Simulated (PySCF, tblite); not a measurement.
# C₂H₁₂Ge₂OSi: geometry, infrared bands and NMR shifts

Aim: predict the infrared bands and NMR shifts of C₂H₁₂Ge₂OSi (`CO[CH2][GeH2][GeH2][SiH3]`).

Computed with tblite 0.8.0 and PySCF 2.14.0, with density-fitted response routines of our own, on a single molecule in the gas phase. Atoms count from 0, in the outputs and in this text.

### Step 1. Starting geometry

18 atoms, charge 0, multiplicity 1; geometry from: force field or distance geometry start.

Bonds of the start (Å): C0–O1 1.41, O1–C2 1.43, C2–Ge3 1.95, Ge3–Ge4 2.38, Ge4–Si5 2.31, C0–H6 1.12, C0–H7 1.11, C0–H8 1.12, C2–H9 1.12, C2–H10 1.10, Ge3–H11 1.56, Ge3–H12 1.55, Ge4–H13 1.55, Ge4–H14 1.56, Si5–H15 1.48, Si5–H16 1.46, Si5–H17 1.47.

### Step 2. Relaxing the molecule with GFN2-xTB

Job settings and geometry (Å):

```
{"job": {"kind": "relax", "xc": "GFN2-xTB", "basis": "xTB"}, "charge": 0, "multiplicity": 1}
C     -2.463000    -1.283700    -0.247600
O     -1.720100    -0.105200    -0.050200
C     -1.044600    -0.201200     1.204700
Ge     0.058200     1.386600     1.419900
Ge     1.561300     1.521600    -0.418100
Si     2.436700    -0.577700    -0.828800
H     -3.004200    -1.187600    -1.219000
H     -1.808800    -2.172600    -0.302800
H     -3.233700    -1.415800     0.550000
H     -1.787600    -0.227700     2.045100
H     -0.388500    -1.088800     1.239900
H      0.865100     1.245100     2.745000
H     -0.835100     2.648900     1.488700
H      2.705500     2.522900    -0.105100
H      0.781100     2.004700    -1.677900
H      3.175000    -1.029700     0.375300
H      1.344200    -1.510100    -1.104100
H      3.349800    -0.523000    -1.980000
```

Command:

```console
OMP_NUM_THREADS=1 python probes_run.py task.json out
```

This one command runs all jobs of the session in turn.

What it wrote:

```text
step      E/eV     max force
  0    -544.99761    1.188
  1    -545.08127    0.711
  2    -545.13652    0.420
  3    -545.15880    0.322
  4    -545.18640    0.373
  5    -545.20183    0.345
  6    -545.21563    0.306
  7    -545.22683    0.279
  8    -545.23802    0.302
  9    -545.24563    0.217
 10    -545.25021    0.157
 11    -545.25307    0.108
 12    -545.25574    0.131
 13    -545.25817    0.106
 14    -545.26038    0.106
 15    -545.26258    0.113
 16    -545.26459    0.098
 17    -545.26603    0.086
 18    -545.26703    0.088
 19    -545.26810    0.090
 20    -545.26980    0.107
 21    -545.27230    0.152
 22    -545.27513    0.145
 23    -545.27751    0.114
 24    -545.27959    0.121
 25    -545.28201    0.140
 26    -545.28476    0.166
 27    -545.28713    0.132
 28    -545.28864    0.071
 29    -545.28963    0.079
 30    -545.29068    0.097
 31    -545.29200    0.112
 32    -545.29335    0.087
 33    -545.29457    0.096
 34    -545.29584    0.094
 35    -545.29728    0.110
 36    -545.29867    0.119
 37    -545.29961    0.079
 38    -545.30016    0.049
 39    -545.30068    0.078
 40    -545.30144    0.091
 41    -545.30242    0.098
 42    -545.30345    0.077
 43    -545.30442    0.078
 44    -545.30546    0.086
 45    -545.30670    0.111
 46    -545.30803    0.111
 47    -545.30912    0.094
 48    -545.30995    0.065
 49    -545.31081    0.093
 50    -545.31191    0.106
 51    -545.31314    0.099
 52    -545.31418    0.083
 53    -545.31485    0.083
 54    -545.31542    0.091
 55    -545.31610    0.092
 56    -545.31749    0.071
 57    -545.31822    0.071
 58    -545.31940    0.076
 59    -545.32026    0.075
 60    -545.32126    0.068
 61    -545.32226    0.084
 62    -545.32340    0.080
 63    -545.32468    0.092
 64    -545.32629    0.105
 65    -545.32839    0.106
 66    -545.32975    0.177
 67    -545.33317    0.128
 68    -545.33538    0.101
 69    -545.33858    0.115
 70    -545.34034    0.160
 71    -545.34493    0.206
 72    -545.34894    0.176
 73    -545.35242    0.185
 74    -545.35620    0.117
 75    -545.35828    0.106
 76    -545.35977    0.086
 77    -545.36145    0.087
 78    -545.36348    0.105
 79    -545.36564    0.130
 80    -545.36747    0.107
 81    -545.36821    0.185
 82    -545.36986    0.117
 83    -545.37104    0.075
 84    -545.37229    0.052
 85    -545.37363    0.080
 86    -545.37428    0.074
 87    -545.37494    0.057
 88    -545.37567    0.064
 89    -545.37661    0.065
 90    -545.37743    0.055
 91    -545.37793    0.061
 92    -545.37824    0.059
 93    -545.37859    0.049
 94    -545.37907    0.069
 95    -545.37959    0.070
 96    -545.37996    0.040
 97    -545.38013    0.030
 98    -545.38022    0.024
 99    -545.38033    0.037
100    -545.38049    0.043
101    -545.38064    0.036
102    -545.38077    0.026
103    -545.38087    0.020
104    -545.38096    0.027
105    -545.38108    0.028
106    -545.38122    0.026
107    -545.38139    0.036
108    -545.38160    0.044
109    -545.38184    0.041
110    -545.38212    0.033
111    -545.38242    0.035
112    -545.38268    0.033
113    -545.38289    0.032
114    -545.38308    0.041
115    -545.38327    0.043
116    -545.38345    0.035
117    -545.38361    0.031
118    -545.38378    0.031
119    -545.38399    0.028
120    -545.38420    0.036
121    -545.38433    0.028
122    -545.38443    0.020
123    -545.38451    0.021
124    -545.38462    0.031
125    -545.38477    0.034
126    -545.38493    0.029
127    -545.38511    0.029
128    -545.38535    0.038
129    -545.38569    0.058
130    -545.38613    0.065
131    -545.38649    0.054
132    -545.38675    0.031
133    -545.38691    0.030
134    -545.38709    0.034
135    -545.38725    0.036
136    -545.38749    0.034
137    -545.38767    0.038
138    -545.38780    0.032
139    -545.38791    0.021
140    -545.38799    0.023
141    -545.38807    0.022
142    -545.38815    0.025
143    -545.38827    0.031
144    -545.38847    0.037
145    -545.38875    0.037
146    -545.38907    0.034
147    -545.38939    0.035
148    -545.38964    0.043
149    -545.38990    0.038
150    -545.39013    0.035
151    -545.39041    0.039
152    -545.39066    0.045
153    -545.39092    0.047
154    -545.39115    0.042
155    -545.39145    0.034
156    -545.39171    0.034
157    -545.39191    0.038
158    -545.39218    0.055
159    -545.39254    0.045
160    -545.39300    0.039
161    -545.39320    0.049
162    -545.39340    0.035
163    -545.39364    0.030
164    -545.39379    0.027
165    -545.39398    0.027
166    -545.39414    0.026
167    -545.39430    0.026
168    -545.39446    0.030
169    -545.39464    0.035
170    -545.39482    0.030
171    -545.39499    0.031
172    -545.39513    0.030
173    -545.39526    0.027
174    -545.39536    0.021
175    -545.39546    0.021
176    -545.39556    0.025
177    -545.39568    0.028
178    -545.39579    0.025
179    -545.39589    0.024
180    -545.39596    0.022
181    -545.39602    0.022
182    -545.39606    0.013
183    -545.39609    0.014
184    -545.39612    0.012
185    -545.39614    0.014
186    -545.39617    0.017
187    -545.39622    0.016
188    -545.39628    0.017
189    -545.39634    0.014
190    -545.39639    0.016
191    -545.39642    0.015
192    -545.39646    0.015
193    -545.39651    0.014
194    -545.39655    0.013
195    -545.39660    0.016
196    -545.39667    0.016
197    -545.39676    0.022
198    -545.39688    0.026
199    -545.39700    0.022
200    -545.39710    0.020
201    -545.39715    0.024
202    -545.39723    0.030
203    -545.39730    0.028
204    -545.39750    0.031
205    -545.39763    0.040
206    -545.39795    0.055
207    -545.39826    0.057
208    -545.39868    0.049
209    -545.39903    0.069
210    -545.39955    0.053
211    -545.39996    0.048
212    -545.40053    0.051
213    -545.40066    0.058
214    -545.40107    0.053
215    -545.40130    0.037
216    -545.40153    0.030
217    -545.40167    0.031
218    -545.40193    0.033
219    -545.40213    0.037
220    -545.40230    0.030
221    -545.40238    0.036
222    -545.40243    0.034
223    -545.40255    0.013
224    -545.40259    0.012
225    -545.40266    0.014
226    -545.40268    0.013
227    -545.40271    0.012
228    -545.40274    0.009
```

Relaxation path: (not every step is listed)

| step | energy from step 0 (eV) | largest force (eV/Å) |
| --- | --- | --- |
| 0 | 0.0000 | 1.1876 |
| 1 | -0.0837 | 0.7106 |
| 2 | -0.1389 | 0.4201 |
| 3 | -0.1612 | 0.3224 |
| 4 | -0.1888 | 0.3728 |
| 5 | -0.2042 | 0.3452 |
| 6 | -0.2180 | 0.3056 |
| 7 | -0.2292 | 0.2789 |
| 8 | -0.2404 | 0.3023 |
| 29 | -0.2920 | 0.0795 |
| 50 | -0.3143 | 0.1058 |
| 71 | -0.3473 | 0.2063 |
| 92 | -0.3806 | 0.0588 |
| 113 | -0.3853 | 0.0320 |
| 134 | -0.3895 | 0.0340 |
| 155 | -0.3938 | 0.0335 |
| 176 | -0.3980 | 0.0255 |
| 197 | -0.3991 | 0.0223 |
| 218 | -0.4043 | 0.0331 |
| 223 | -0.4049 | 0.0135 |
| 224 | -0.4050 | 0.0124 |
| 225 | -0.4050 | 0.0143 |
| 226 | -0.4051 | 0.0130 |
| 227 | -0.4051 | 0.0122 |
| 228 | -0.4051 | 0.0091 |

Close pairs (by a distance rule), those that changed most:

| bond | before (Å) | after (Å) | change (Å) |
| --- | --- | --- | --- |
| C2–Ge3 | 1.945 | 1.994 | +0.049 |
| Ge4–H14 | 1.559 | 1.513 | -0.046 |
| Ge3–H11 | 1.558 | 1.517 | -0.041 |
| Ge3–H12 | 1.548 | 1.516 | -0.032 |
| Ge4–Si5 | 2.311 | 2.342 | +0.031 |
| C0–H6 | 1.116 | 1.088 | -0.028 |
| Ge4–H13 | 1.552 | 1.526 | -0.026 |
| C2–H9 | 1.122 | 1.097 | -0.025 |

The next job starts from the end point, and lists it.

### Step 3. Infrared spectrum with GFN2-xTB

Job settings and geometry (Å):

```
{"job": {"kind": "ir", "xc": "GFN2-xTB", "basis": "xTB"}, "charge": 0, "multiplicity": 1}
C     -1.748348    -1.424646    -0.302466
O     -0.919901    -0.376074     0.122267
C     -1.123547     0.000554     1.475028
Ge     0.144950     1.525611     1.679611
Ge     1.212843     1.429951    -0.461180
Si     2.004752    -0.670337    -1.130273
H     -1.506092    -1.623123    -1.344660
H     -1.572642    -2.329214     0.293339
H     -2.806552    -1.147331    -0.218246
H     -2.171440     0.283903     1.632437
H     -0.911461    -0.846846     2.139493
H      0.968627     1.285847     2.931190
H     -0.667817     2.745547     2.064657
H      2.295523     2.505157    -0.482519
H      0.221986     2.048730    -1.422168
H      2.008515    -1.611357    -0.008829
H      1.182241    -1.224816    -2.205591
H      3.379603    -0.565238    -1.627065
```

What it wrote:

```text
mode    cm-1     km/mol
  1      34.6      0.98
  2      46.3      0.20
  3      68.9      1.51
  4      88.9      0.67
  5     100.9      0.71
  6     121.0      2.21
  7     216.1      7.17
  8     228.2      2.80
  9     249.0      4.65
 10     292.5     32.73
 11     321.9      8.08
 12     340.1      9.50
 13     370.0      5.01
 14     464.5     17.42
 15     474.8     17.09
 16     537.2    133.85
 17     574.0    757.17
 18     616.1     42.56
 19     638.6      2.63
 20     672.9    222.01
 21     778.7    410.93
 22     788.6    171.23
 23     792.0     48.82
 24     794.6    164.30
 25     861.8    321.94
 26     888.7    160.32
 27     957.3     34.14
 28    1096.8     58.97
 29    1137.9      0.68
 30    1150.2      2.07
 31    1187.4     20.15
 32    1260.7      9.88
 33    1407.3      0.31
 34    1467.3      4.67
 35    1481.2      3.43
 36    1491.3      2.20
 37    1798.4    490.34
 38    1836.4    386.97
 39    1898.6    168.20
 40    1916.0   1013.13
 41    2231.6    297.87
 42    2244.5    230.22
 43    2252.3    318.84
 44    2857.7     70.06
 45    2889.9     42.30
 46    2901.5     43.73
 47    2923.3     59.44
 48    3027.8     18.81
```

Which atoms move in the most intense modes:

| cm⁻¹ | km/mol | atoms |
| --- | --- | --- |
| 574 | 757.2 | H12 52 %, H14 18 %, H13 14 % |
| 779 | 410.9 | H15 38 %, H16 36 % |
| 862 | 321.9 | H11 45 %, H12 43 % |
| 1798 | 490.3 | H13 82 %, H14 12 % |
| 1836 | 387.0 | H11 52 %, H12 42 % |
| 1916 | 1013.1 | H11 36 %, H12 35 %, H14 24 % |
| 2232 | 297.9 | H17 97 % |
| 2252 | 318.8 | H16 90 % |

### Step 4. NMR shieldings: PBE0/pcSseg-1

Same as in step 3 but for these lines:

```diff
@@ -1,2 +1,2 @@
-{"job": {"kind": "ir", "xc": "GFN2-xTB", "basis": "xTB"}, "charge": 0, "multiplicity": 1}
+{"job": {"kind": "nmr", "xc": "PBE0", "basis": "pcSseg-1"}, "charge": 0, "multiplicity": 1}
 C     -1.748348    -1.424646    -0.302466
```

With the program's defaults for keys left out, this is: GIAO PBE0/pcSseg-1 NMR shielding, non-relativistic, gas phase.

What it wrote:

```text
coarse grid: 66448 points
cycle   1  E = -4600.7198418001  dE = -1.043e+00  |g| = 1.248e+00  |ddm| = 3.854e+00
cycle   2  E = -4600.6361732260  dE =  8.367e-02  |g| = 1.336e+00  |ddm| = 1.421e+00
cycle   3  E = -4600.8220339525  dE = -1.859e-01  |g| = 2.368e-01  |ddm| = 1.022e+00
cycle   4  E = -4600.8311275931  dE = -9.094e-03  |g| = 7.987e-02  |ddm| = 1.958e-01
cycle   5  E = -4600.8319339902  dE = -8.064e-04  |g| = 1.087e-02  |ddm| = 5.920e-02
cycle   6  E = -4600.8319578515  dE = -2.386e-05  |g| = 2.453e-03  |ddm| = 1.421e-02
cycle   7  E = -4600.8319595240  dE = -1.672e-06  |g| = 6.909e-04  |ddm| = 3.272e-03
final grid: 136096 points
cycle   8  E = -4600.8319346986  dE = -6.185e-09  |g| = 8.303e-04  |ddm| = 2.473e-03
cycle   9  E = -4600.8319345744  dE =  1.241e-07  |g| = 1.084e-03  |ddm| = 1.639e-03
cycle  10  E = -4600.8319348697  dE = -2.952e-07  |g| = 4.223e-05  |ddm| = 9.599e-04
cycle  11  E = -4600.8319348700  dE = -3.147e-10  |g| = 9.515e-06  |ddm| = 3.392e-05
converged SCF energy = -4600.8319348700

GIAO shielding tensors (ppm)
atom      isotropic    diamagn.    paramagn.     s11        s22        s33       span
  0 C      122.805     244.228    -121.423     90.811     92.832    184.772     93.961
  1 O      305.638     402.800     -97.162    265.122    296.501    355.292     90.170
  2 C      124.717     248.145    -123.428     86.146    101.889    186.116     99.969
  3 Ge    1521.759    2755.231   -1233.473   1389.781   1508.173   1667.321    277.540
  4 Ge    1724.374    2756.903   -1032.529   1700.579   1713.583   1758.959     58.380
  5 Si     454.498     879.828    -425.330    440.785    449.278    473.432     32.647
  6 H       27.918      30.664      -2.746     22.966     26.139     34.649     11.683
  7 H       28.577      29.737      -1.159     24.419     26.047     35.266     10.847
  8 H       28.487      29.215      -0.727     24.397     25.611     35.455     11.058
  9 H       28.374      30.545      -2.171     23.605     27.476     34.041     10.436
 10 H       28.335      30.942      -2.607     23.972     27.155     33.878      9.907
 11 H       27.517      29.195      -1.679     21.204     21.753     39.593     18.388
 12 H       27.396      29.198      -1.802     20.718     21.661     39.810     19.093
 13 H       28.517      29.405      -0.887     21.170     22.649     41.733     20.563
 14 H       28.338      30.281      -1.943     21.843     22.823     40.348     18.505
 15 H       28.248      29.542      -1.294     24.130     27.513     33.101      8.972
 16 H       28.070      29.495      -1.425     24.183     26.352     33.675      9.492
 17 H       28.042      28.393      -0.351     23.579     25.358     35.188     11.609
```

Wall time 89 s (1 thread of Arm Neoverse N1, shared host); peak memory 0.93 GiB.

The references, computed at this level on geometries of the same kind, shield at (ppm): ¹H TMS 31.72, ¹³C TMS 186.9, ²⁹Si TMS 349.2, ¹⁷O H2O 336.1, ⁷³Ge GeMe4 1331. Their shielding less the atom's gives the shift. The references are single molecules in the gas phase, so shifts against H2O, NH3, PH3, H3PO4 or CFCl3 are not on the usual liquid scales and can be off by tens of ppm. Atoms listed in one row are averaged.

| atoms | environment | σ (ppm) | δ (ppm) |
| --- | --- | --- | --- |
| C0 | methyl carbon bonded to O | 122.8 | 64.1 |
| C2 | sp3 CH2 bonded to Ge and O | 124.7 | 62.2 |
| H11, H12 | hydrogen on a germanium bonded to C, Ge | 27.46 | 4.26 |
| H15, H16, H17 | hydrogen on a silicon bonded to Ge | 28.12 | 3.60 |
| H6, H7, H8 | hydrogen on a methyl carbon bonded to O | 28.33 | 3.39 |
| H9, H10 | hydrogen on an sp3 CH2 bonded to Ge and O | 28.35 | 3.36 |
| H13, H14 | hydrogen on a germanium bonded to Ge, Si | 28.43 | 3.29 |
| O1 | ether oxygen | 305.6 | 30.4 |
| Ge3 | germanium bonded to C, Ge, 2 H | 1522 | -191 |
| Ge4 | germanium bonded to Ge, Si, 2 H | 1724 | -393 |
| Si5 | silicon bonded to Ge, 3 H | 454.5 | -105.3 |

Charges from the same density, by scheme (e):

| atoms | Mulliken | IAO | Hirshfeld | ESP fit |
| --- | --- | --- | --- | --- |
| C0 | -0.01 | -0.20 | -0.04 | -0.37 |
| O1 | -0.55 | -0.39 | -0.11 | -0.11 |
| C2 | -0.19 | -0.29 | -0.08 | -0.08 |
| Ge3 | 0.21 | 0.38 | 0.23 | 0.16 |
| Ge4 | -0.23 | 0.10 | 0.14 | 0.05 |
| Si5 | 0.40 | 0.34 | 0.22 | 0.25 |

Mayer bond orders: C0–O1 0.91, O1–C2 0.88, C2–Ge3 0.88, Ge3–Ge4 0.92, Ge4–Si5 0.88.

### Step 5. Outcome

```
                                                              quantity                             value
                             strongest single infrared mode (GFN2-xTB)            1916 cm⁻¹, 1013 km/mol
                                          zero-point energy (GFN2-xTB)                     75.4 kcal/mol
                                ¹³C shifts against TMS (PBE0/pcSseg-1)                    64.1, 62.2 ppm
¹H shifts against TMS (PBE0/pcSseg-1, means over atoms taken as alike)  4.26, 3.60, 3.39, 3.36, 3.29 ppm
                                ¹⁷O shifts against H2O (PBE0/pcSseg-1)                          30.4 ppm
                             ⁷³Ge shifts against GeMe4 (PBE0/pcSseg-1)                    -191, -393 ppm
                               ²⁹Si shifts against TMS (PBE0/pcSseg-1)                        -105.3 ppm
```

What this shows: The optimisation took 228 steps and gained 0.405 eV; among the close pairs (by a distance rule), C2–Ge3 changed most, from 1.945 to 1.994 Å. All 48 modes are real, so the xTB geometry is a minimum. The strongest single mode, at 1916 cm⁻¹, moves mainly H11 and H12. GFN2-xTB is a fitted tight-binding method: band positions and strengths are rough. Its intensities can rank the bands wrongly. The most deshielded carbon is C0 (methyl carbon bonded to O), at 64.1 ppm: pulled downfield by the heteroatom. At PBE0/pcSseg-1: The widest tensor belongs to Ge3: span 278 ppm, with a paramagnetic part of -1233 ppm. Spin-orbit coupling is left out, which matters for shieldings and couplings at and beside the heavy atoms.
